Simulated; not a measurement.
# Ca in [Ne] 3s2 3p5 4s2 4f1: an all-electron calculation

Aim: the levels, the sizes of the orbitals and the parts of the energy of neutral calcium.

Method: scalar-relativistic Kohn-Sham, LDA (Slater exchange, Perdew-Wang correlation), spin-polarised, spherical densities, point nucleus; open shells are filled with parallel spins first. Code: a radial shooting solver on a logarithmic mesh, Libxc functionals.

### 1 The atom as given

| Quantity | Value |
| --- | --- |
| element | calcium (Z = 20) |
| charge | 0 |
| electrons | 20 |
| configuration | [Ne] 3s2 3p5 4s2 4f1 |

Outer shells as boxes (Hund's rule):

Ca
```
[Ne] core
3s [↑↓]
3p [↑↓][↑↓][↑ ]
4s [↑↓]
4f [↑ ][  ][  ][  ][  ][  ][  ]
```

In the logs a row gives level, spin channel, occupation and eigenvalue; Etot, Ekin, Encl (electron-nucleus), Eh (Hartree) and Exc are energies, all in hartree; err is the last residual, it the number of iterations.

### 2 Self-consistent calculation

Settings of this run:

```text
Z 20
configuration [Ne] 3s2 3p5 4s2 4f1 3d0 4p0 5s0 5f0
relativity scalar-relativistic
functional lda,pw
spin polarised
nucleus point
c 137.035999084
```

Started as:

```bash
$ python run_ks.py task.json out
```

This one command runs every case of the session in turn.

What it wrote:

```text
1s      1   1.0000        -145.30521231
2s      1   1.0000         -15.73905089
2p      1   3.0000         -12.85843662
3s      1   1.0000          -2.19610315
3p      1   3.0000          -1.48587969
4s      1   1.0000          -0.34008043
4f      1   1.0000          -0.01675392
3d      1   0.0000          -0.45705632
4p      1   0.0000          -0.20569041
5s      1   0.0000          -0.07148085
5f      1   0.0000          -0.00037470
1s      2   1.0000        -145.29271714
2s      2   1.0000         -15.72643433
2p      2   3.0000         -12.84281086
3s      2   1.0000          -2.14902769
3p      2   2.0000          -1.44142700
4s      2   1.0000          -0.33433114
4f      2   0.0000          -0.01223736
3d      2   0.0000          -0.42338461
4p      2   0.0000          -0.20186758
5s      2   0.0000          -0.06672164
5f      2   0.0000           0.00028683
Etot -677.4637417144814
Ekin 681.6757484272747
Encl -1602.167222303634
Eh 276.8407984683351
Exc -33.81306630645729
err 1.702960893789232e-09
it 15
```

Residual by iteration: 1.9e+00, 1.1e+00, 1.4e-01, 1.4e-02, 1.9e-03, 1.7e-04, 1.2e-04, 8.9e-06, 1.6e-06, 5.7e-07, 8.3e-07, 1.8e-08, 1.8e-08, 1.7e-09, 1.7e-09.

### 3 Orbitals and density

From the orbitals of this run (lengths in bohr):

```csv
level,occupation,energy (eV),<r>,outermost maximum (interpolated),90 % within,nodes
1s up,1,-3954.0,0.07702,0.0504,0.138,0
1s down,1,-3953.6,0.07701,0.0504,0.138,0
2s up,1,-428.28,0.3654,0.301,0.569,1
2s down,1,-427.94,0.3652,0.301,0.569,1
2p up,3,-349.90,0.3281,0.246,0.542,0
2p down,3,-349.47,0.3280,0.246,0.541,0
3s up,1,-59.759,1.131,0.983,1.69,2
3s down,1,-58.478,1.135,0.983,1.70,2
3p up,3,-40.433,1.220,1.03,1.87,1
3p down,2,-39.223,1.228,1.03,1.89,1
3d up,0,-12.437,1.574,1.12,2.64,0
3d down,0,-11.521,1.621,1.13,2.74,0
4s up,1,-9.254,3.257,2.87,4.77,3
4s down,1,-9.098,3.287,2.90,4.81,3
4p up,0,-5.597,3.911,3.40,5.78,2
4p down,0,-5.493,3.941,3.44,5.82,2
5s up,0,-1.945,8.822,7.73,13.0,4
5s down,0,-1.816,8.723,7.66,12.8,4
4f up,1,-0.456,16.39,15.4,23.1,0
4f down,0,-0.333,17.33,16.2,24.7,0
5f up,0,-0.010,29.13,28.4,43.6,1
```

The radial density on a logarithmic grid:

```csv
r (bohr),4πr²ρ (e/bohr)
0.00294,0.5477
0.00472,1.298
0.00756,2.948
0.0121,6.252
0.0194,11.89
0.0312,19.05
0.0500,23.45
0.0801,20.59
0.128,17.10
0.206,22.84
0.330,21.30
0.529,8.005
0.848,6.890
1.36,4.986
2.18,1.276
3.50,0.6859
5.60,0.09976
8.99,0.02968
14.5,0.07949
23.3,0.02737
```

Electron localisation function: r (bohr), ELF and a bar.

```
  0.00251  1.00 ##############################
  0.00402  1.00 ##############################
  0.00645  1.00 ##############################
   0.0103  1.00 ##############################
   0.0166  1.00 ##############################
   0.0266  1.00 ##############################
   0.0426  0.99 ##############################
   0.0683  0.86 ##########################
    0.109  0.30 #########
    0.175  0.48 ###############
    0.281  0.85 #########################
    0.455  0.53 ################
    0.729  0.24 #######
     1.17  0.86 ##########################
     1.87  0.22 #######
     3.00  0.62 ###################
     4.81  0.83 #########################
     7.72  0.00 
     12.4  0.01 
     19.8  0.02 #
```

Slater integrals of the outer shells (eV):

```csv
integral,shells,value
F0,"4f, 4f",1.499
F2,"4f, 4f",0.853
F4,"4f, 4f",0.577
F6,"4f, 4f",0.429
F0,"4f, 4s",1.857
G3,"4f, 4s",0.019
F0,"4f, 3p",1.859
F2,"4f, 3p",0.025
G2,"4f, 3p",0.001
G4,"4f, 3p",0.000
```

X-ray form factor f at sin θ/λ (1/Å): 0.05: 18.31, 0.15: 15.28, 0.25: 12.66, 0.4: 9.69, 0.6: 7.42, 1: 5.18, 1.5: 3.03.

### 4 Summary of results

| quantity | value |
| --- | --- |
| total energy | -677.46374 hartree |
| exchange-correlation share of it | 4.99 % |
| −T/E | 1.0062 |
| highest occupied level | 4f up, -0.456 eV |
| most extended occupied level | 4f up, <r> = 16.4 bohr |
| radius at density 0.001 e/bohr³ | 4.65 bohr |
| maxima of the radial density | 4 |

4 principal shells are occupied and 4 maxima appear in the radial density. Relativity lifts −T/E to 1.006. This is not the tabulated ground configuration, so its levels and sizes aren't those of the ground state, and no measured value stands beside it.

Run time: the run behind this needed 0.24 s on one thread (processor not recorded).
